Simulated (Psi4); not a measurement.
# B3LYP/6-31G(d) (spherical functions) run of C2F4O (trifluoroacetyl fluoride), part 2 of 2

Psi4 1.11. The steps go on from the part before.

## Step 3: The doublet cation at the same level

Contents of c2f4o.xyz:

```xyz
7
C2F4O
O      1.061180    -1.396170     0.701140
C      0.088980    -0.798110     0.435150
F     -1.136840    -1.201010     0.739860
C      0.018150     0.551850    -0.306440
F     -0.697880     0.418270    -1.418740
F     -0.564330     1.461580     0.468830
F      1.230750     0.963590    -0.619810
```

Contents of job.py:

```python
import psi4

psi4.set_memory('2200 MB')
psi4.set_num_threads(1)
psi4.core.set_output_file('output.dat', False)

with open('c2f4o.xyz') as f:
    atoms = ''.join(f.readlines()[2:])
geom = psi4.geometry('1 2\n' + atoms + 'symmetry c1')

psi4.set_options({
    'reference': 'uks',
    'puream': True,
    'e_convergence': 1e-09,
    'd_convergence': 1e-08,
    'scf_type': 'pk',
    'dft_radial_points': 99,
    'dft_spherical_points': 590,
    'maxiter': 100,
})

E = psi4.energy("b3lyp/6-31G*", molecule=geom)
print('E =', round(E, 9))
```

On the command line:

```sh
$ python job.py
```

output.dat:

```text
=> Loading Basis Set <=

    Name: 6-31G*
    Role: ORBITAL
    Keyword: BASIS

         ---------------------------------------------------------
                                   SCF
                              UKS Reference
                        1 Threads,   2098 MiB Core
         ---------------------------------------------------------

  ==> Geometry <==

    Molecular point group: c1
    Full point group: C1

    Geometry (in Angstrom), charge = 1, multiplicity = 2:

       Center              X                  Y                   Z               Mass
    ------------   -----------------  -----------------  -----------------  -----------------
         O            1.095121209632    -1.447182005251     0.727063429524    15.994914619570
         C            0.122921209632    -0.849122005251     0.461073429524    12.000000000000
         F           -1.102898790368    -1.252022005251     0.765783429524    18.998403162730
         C            0.052091209632     0.500837994749    -0.280516570476    12.000000000000
         F           -0.663938790368     0.367257994749    -1.392816570476    18.998403162730
         F           -0.530388790368     1.410567994749     0.494753429524    18.998403162730
         F            1.264691209632     0.912577994749    -0.593886570476    18.998403162730

  Running in c1 symmetry.

  Rotational constants: A =      0.12890  B =      0.08320  C =      0.06890 [cm^-1]
  Rotational constants: A =   3864.23091  B =   2494.36361  C =   2065.43615 [MHz]
  Nuclear repulsion =  336.982269552340540

  Charge       = 1
  Multiplicity = 2
  Electrons    = 55
  Nalpha       = 28
  Nbeta        = 27

  ==> Algorithm <==

  SCF Algorithm Type is PK.
  DIIS enabled.
  MOM disabled.
  Fractional occupation disabled.
  Guess Type is SAD.
  Energy threshold   = 1.00e-09
  Density threshold  = 1.00e-08
  Integral threshold = 1.00e-12

  ==> Primary Basis <==

  Basis Set: 6-31G*
    Blend: 6-31G*
    Number of shells: 42
    Number of basis functions: 98
    Number of Cartesian functions: 105
    Spherical Harmonics?: true
    Max angular momentum: 2

  ==> DFT Potential <==

   => LibXC <=

    Version 7.1.2

   => Composite Functional: B3LYP <=

    B3LYP Hyb-GGA Exchange-Correlation Functional

    Deriv               =              1
    GGA                 =           TRUE
    Meta                =          FALSE

    Exchange Hybrid     =           TRUE
    MP2 Hybrid          =          FALSE

   => Exchange Functionals <=

    0.0800   Slater exchange
    0.7200         Becke 88

   => Exact (HF) Exchange <=

    0.2000               HF

   => Correlation Functionals <=

    0.1900   Vosko, Wilk & Nusair (VWN5_RPA)
    0.8100   Lee, Yang & Parr

   => LibXC Density Thresholds  <==

    XC_HYB_GGA_XC_B3LYP:  1.00E-15

   => Molecular Quadrature <=

    Radial Scheme          =       TREUTLER
    Pruning Scheme         =           NONE
    Nuclear Scheme         =       TREUTLER

    Blocking Scheme        =         OCTREE
    BS radius alpha        =              1
    Pruning alpha          =              1
    Radial Points          =             99
    Spherical Points       =            590
    Total Points           =         384819
    Total Blocks           =           2812
    Max Points             =            256
    Max Functions          =             94
    Weights Tolerance      =       1.00E-15

  ==> Integral Setup <==

  Using in-core PK algorithm.
   Calculation information:
      Number of atoms:                   7
      Number of AO shells:              42
      Number of primitives:            105
      Number of atomic orbitals:       105
      Number of basis functions:        98

      Integral cutoff                 1.00e-12
      Number of threads:                 1

  Performing in-core PK
  Using 23537052 doubles for integral storage.
  We computed 356883 shell quartets total.
  Whereas there are 408156 unique shell quartets.

  ==> DiskJK: Disk-Based J/K Matrices <==

    J tasked:                  Yes
    K tasked:                  Yes
    wK tasked:                  No
    Memory [MiB]:              703
    Schwarz Cutoff:          1E-12

  Cached 50.0% of DFT collocation blocks in 0.444 [GiB].

  Minimum eigenvalue in the overlap matrix is 4.2955503450E-03.
  Reciprocal condition number of the overlap matrix is 1.0204760374E-03.
    Using symmetric orthogonalization.

  ==> Pre-Iterations <==

  SCF Guess: Superposition of Atomic Densities via on-the-fly atomic UHF (no occupation information).

   -------------------------
    Irrep   Nso     Nmo
   -------------------------
     A         98      98
   -------------------------
    Total      98      98
   -------------------------

  ==> Iterations <==

                        Total Energy        Delta E     RMS |[F,P]|

   @UKS iter SAD:  -550.52559657929112   -5.50526e+02   0.00000e+00
   @UKS iter   1:  -550.15759861066431    3.67998e-01   6.66979e-03 ADIIS/DIIS
   @UKS iter   2:  -549.40890386419778    7.48695e-01   1.54812e-02 ADIIS/DIIS
   @UKS iter   3:  -550.30336616383329   -8.94462e-01   2.36312e-03 ADIIS/DIIS
   @UKS iter   4:  -550.31393300819889   -1.05668e-02   1.74695e-03 ADIIS/DIIS
   @UKS iter   5:  -550.32502211333554   -1.10891e-02   3.87705e-04 ADIIS/DIIS
   @UKS iter   6:  -550.32563990379958   -6.17790e-04   2.45331e-04 ADIIS/DIIS
   @UKS iter   7:  -550.32596460396951   -3.24700e-04   7.64766e-05 DIIS
   @UKS iter   8:  -550.32601031993136   -4.57160e-05   3.33922e-05 DIIS
   @UKS iter   9:  -550.32601674267573   -6.42274e-06   8.37187e-06 DIIS
   @UKS iter  10:  -550.32601767207098   -9.29395e-07   5.81399e-06 DIIS
   @UKS iter  11:  -550.32601784694009   -1.74869e-07   1.98054e-06 DIIS
   @UKS iter  12:  -550.32601786561111   -1.86710e-08   4.46756e-07 DIIS
   @UKS iter  13:  -550.32601786771761   -2.10650e-09   1.60210e-07 DIIS
   @UKS iter  14:  -550.32601786795476   -2.37151e-10   5.94186e-08 DIIS
   @UKS iter  15:  -550.32601786797488   -2.01226e-11   6.20473e-08 DIIS
   @UKS iter  16:  -550.32601786798921   -1.43245e-11   1.59640e-08 DIIS
   @UKS iter  17:  -550.32601786799034   -1.13687e-12   1.51782e-08 DIIS
   @UKS iter  18:  -550.32601786799148   -1.13687e-12   2.52016e-09 DIIS
  Energy and wave function converged.

  ==> Post-Iterations <==

   Electrons on quadrature grid:
      Nalpha   =   28.0000001349 ; deviation = 1.349e-07
      Nbeta    =   27.0000001583 ; deviation = 1.583e-07
      Ntotal   =   55.0000002931 ; deviation = 2.931e-07

   @Spin Contamination Metric:   6.338356603E-03
   @S^2 Expected:                7.500000000E-01
   @S^2 Observed:                7.563383566E-01
   @S   Expected:                5.000000000E-01
   @S   Observed:                5.000000000E-01

    Orbital Energies [Eh]
    ---------------------

    Alpha Occupied:

       1A    -25.071284     2A    -25.013108     3A    -25.013059
       4A    -24.994745     5A    -19.618009     6A    -10.747416
       7A    -10.722517     8A     -1.607584     9A     -1.586764
      10A     -1.507046    11A     -1.505951    12A     -1.493223
      13A     -1.073116    14A     -0.944692    15A     -0.914636
      16A     -0.880742    17A     -0.876988    18A     -0.852766
      19A     -0.835019    20A     -0.784046    21A     -0.748066
      22A     -0.743606    23A     -0.730335    24A     -0.730230
      25A     -0.698073    26A     -0.690689    27A     -0.674909
      28A     -0.669033

    Alpha Virtual:

      29A     -0.374897    30A     -0.172574    31A     -0.139778
      32A     -0.071455    33A     -0.042775    34A     -0.031570
      35A      0.077364    36A      0.203902    37A      0.204081
      38A      0.222790    39A      0.308517    40A      0.313982
      41A      0.333337    42A      0.363408    43A      0.529351
      44A      0.616236    45A      0.621711    46A      0.667954
      47A      0.807835    48A      0.878367    49A      0.893783
      50A      0.906327    51A      0.940924    52A      0.950178
      53A      1.000908    54A      1.050566    55A      1.059424
      56A      1.073105    57A      1.081805    58A      1.102042
      59A      1.121634    60A      1.131851    61A      1.134313
      62A      1.249697    63A      1.280786    64A      1.322599
      65A      1.387281    66A      1.413078    67A      1.462965
      68A      1.467133    69A      1.488960    70A      1.530463
      71A      1.562121    72A      1.568110    73A      1.581902
      74A      1.592558    75A      1.640440    76A      1.694381
      77A      1.739020    78A      1.741093    79A      1.804371
      80A      1.813284    81A      1.832637    82A      1.884022
      83A      1.914486    84A      1.934027    85A      2.032634
      86A      2.171873    87A      2.219293    88A      2.285367
      89A      2.342264    90A      2.418827    91A      2.541437
      92A      2.567751    93A      2.619318    94A      2.693550
      95A      2.771817    96A      2.816600    97A      2.836434
      98A      2.868607

    Beta Occupied:

       1A    -25.068030     2A    -25.010116     3A    -25.010069
       4A    -24.994174     5A    -19.599309     6A    -10.745627
       7A    -10.723407     8A     -1.600263     9A     -1.579194
      10A     -1.500050    11A     -1.497724    12A     -1.461482
      13A     -1.053641    14A     -0.931794    15A     -0.897759
      16A     -0.871511    17A     -0.866340    18A     -0.839340
      19A     -0.829242    20A     -0.759323    21A     -0.731329
      22A     -0.726867    23A     -0.720573    24A     -0.698897
      25A     -0.689911    26A     -0.679462    27A     -0.667056

    Beta Virtual:

      28A     -0.565496    29A     -0.368152    30A     -0.159419
      31A     -0.129161    32A     -0.067627    33A     -0.039954
      34A     -0.017565    35A      0.082528    36A      0.202931
      37A      0.207523    38A      0.224792    39A      0.314806
      40A      0.316802    41A      0.336131    42A      0.375838
      43A      0.536906    44A      0.622501    45A      0.632718
      46A      0.705068    47A      0.811738    48A      0.887309
      49A      0.897255    50A      0.908953    51A      0.942711
      52A      0.952397    53A      1.006419    54A      1.056252
      55A      1.064266    56A      1.076563    57A      1.088004
      58A      1.104209    59A      1.123595    60A      1.133492
      61A      1.138608    62A      1.268398    63A      1.292742
      64A      1.335266    65A      1.400616    66A      1.415767
      67A      1.475402    68A      1.490761    69A      1.496736
      70A      1.534877    71A      1.571297    72A      1.582001
      73A      1.585724    74A      1.596378    75A      1.646764
      76A      1.702795    77A      1.741747    78A      1.742911
      79A      1.807112    80A      1.813960    81A      1.837929
      82A      1.889322    83A      1.920249    84A      1.939740
      85A      2.037234    86A      2.175362    87A      2.222825
      88A      2.288407    89A      2.351502    90A      2.425275
      91A      2.544698    92A      2.575201    93A      2.630590
      94A      2.698743    95A      2.773891    96A      2.819945
      97A      2.842653    98A      2.873424

    Final Occupation by Irrep:
              A
    DOCC [    27 ]
    SOCC [     1 ]
    NA   [    28 ]
    NB   [    27 ]

  @UKS Final Energy:  -550.32601786799148

   => Energetics <=

    Nuclear Repulsion Energy =            336.9822695523405400
    One-Electron Energy =               -1416.8453908157991918
    Two-Electron Energy =                 578.7263723086007303
    DFT Exchange-Correlation Energy =     -49.1892689131335956
    Empirical Dispersion Energy =           0.0000000000000000
    VV10 Nonlocal Energy =                  0.0000000000000000
    Total Energy =                       -550.3260178679914816

  UHF NO Occupations:
  HONO-2 :   26  A 1.9991688
  HONO-1 :   27  A 1.9982629
  HONO-0 :   28  A 1.0000000
  LUNO+0 :   29  A 0.0017371
  LUNO+1 :   30  A 0.0008312
  LUNO+2 :   31  A 0.0002581
  LUNO+3 :   32  A 0.0001404

Computation Completed

Properties will be evaluated at   0.000000,   0.000000,   0.000000 [a0]

Properties computed using the SCF density matrix

 Multipole Moments:

 ------------------------------------------------------------------------------------
     Multipole            Electronic (a.u.)      Nuclear  (a.u.)        Total (a.u.)
 ------------------------------------------------------------------------------------

 L = 1.  Multiply by 2.5417464519 to convert [e a0] to [Debye]
 Dipole X            :         -0.7839143            0.9793085            0.1953942
 Dipole Y            :          0.4410430           -1.3638575           -0.9228145
 Dipole Z            :         -0.1916207            0.6885256            0.4969049
 Magnitude           :                                                    1.0661519

 ------------------------------------------------------------------------------------

	total time  =         35 seconds =       0.58 minutes
```

On the terminal:

```text
E = -550.326017868
```

Run time: 37 s. Hardware: 1 thread of Intel Xeon Platinum 8375C at 2.90GHz (Ice Lake), shared host; peak memory 0.86 GiB.

## Step 4: Outcome

The summary covers parts 1 to 2.

At B3LYP/6-31G* (spherical functions):

```
                                          quantity          value
                       singlet C2F4O: total energy  -550.78122 Eh
                      singlet C2F4O: dipole moment         0.83 D
                        singlet C2F4O: HOMO energy       -9.31 eV
                        singlet C2F4O: LUMO energy       -1.58 eV
                      singlet C2F4O: HOMO–LUMO gap        7.74 eV
                      doublet cation: total energy  -550.32602 Eh
doublet cation: HOMO energy (highest over α and β)      -18.15 eV
 doublet cation: LUMO energy (lowest over α and β)      -15.39 eV
                              doublet cation: ⟨S²⟩          0.756
vertical ionisation energy (to the doublet cation)      12.387 eV
```

Removing an electron at fixed nuclei costs 12.39 eV (1195 kJ/mol). −ε(HOMO) before ionisation, 9.31 eV, is 3.07 eV below this ionisation energy.
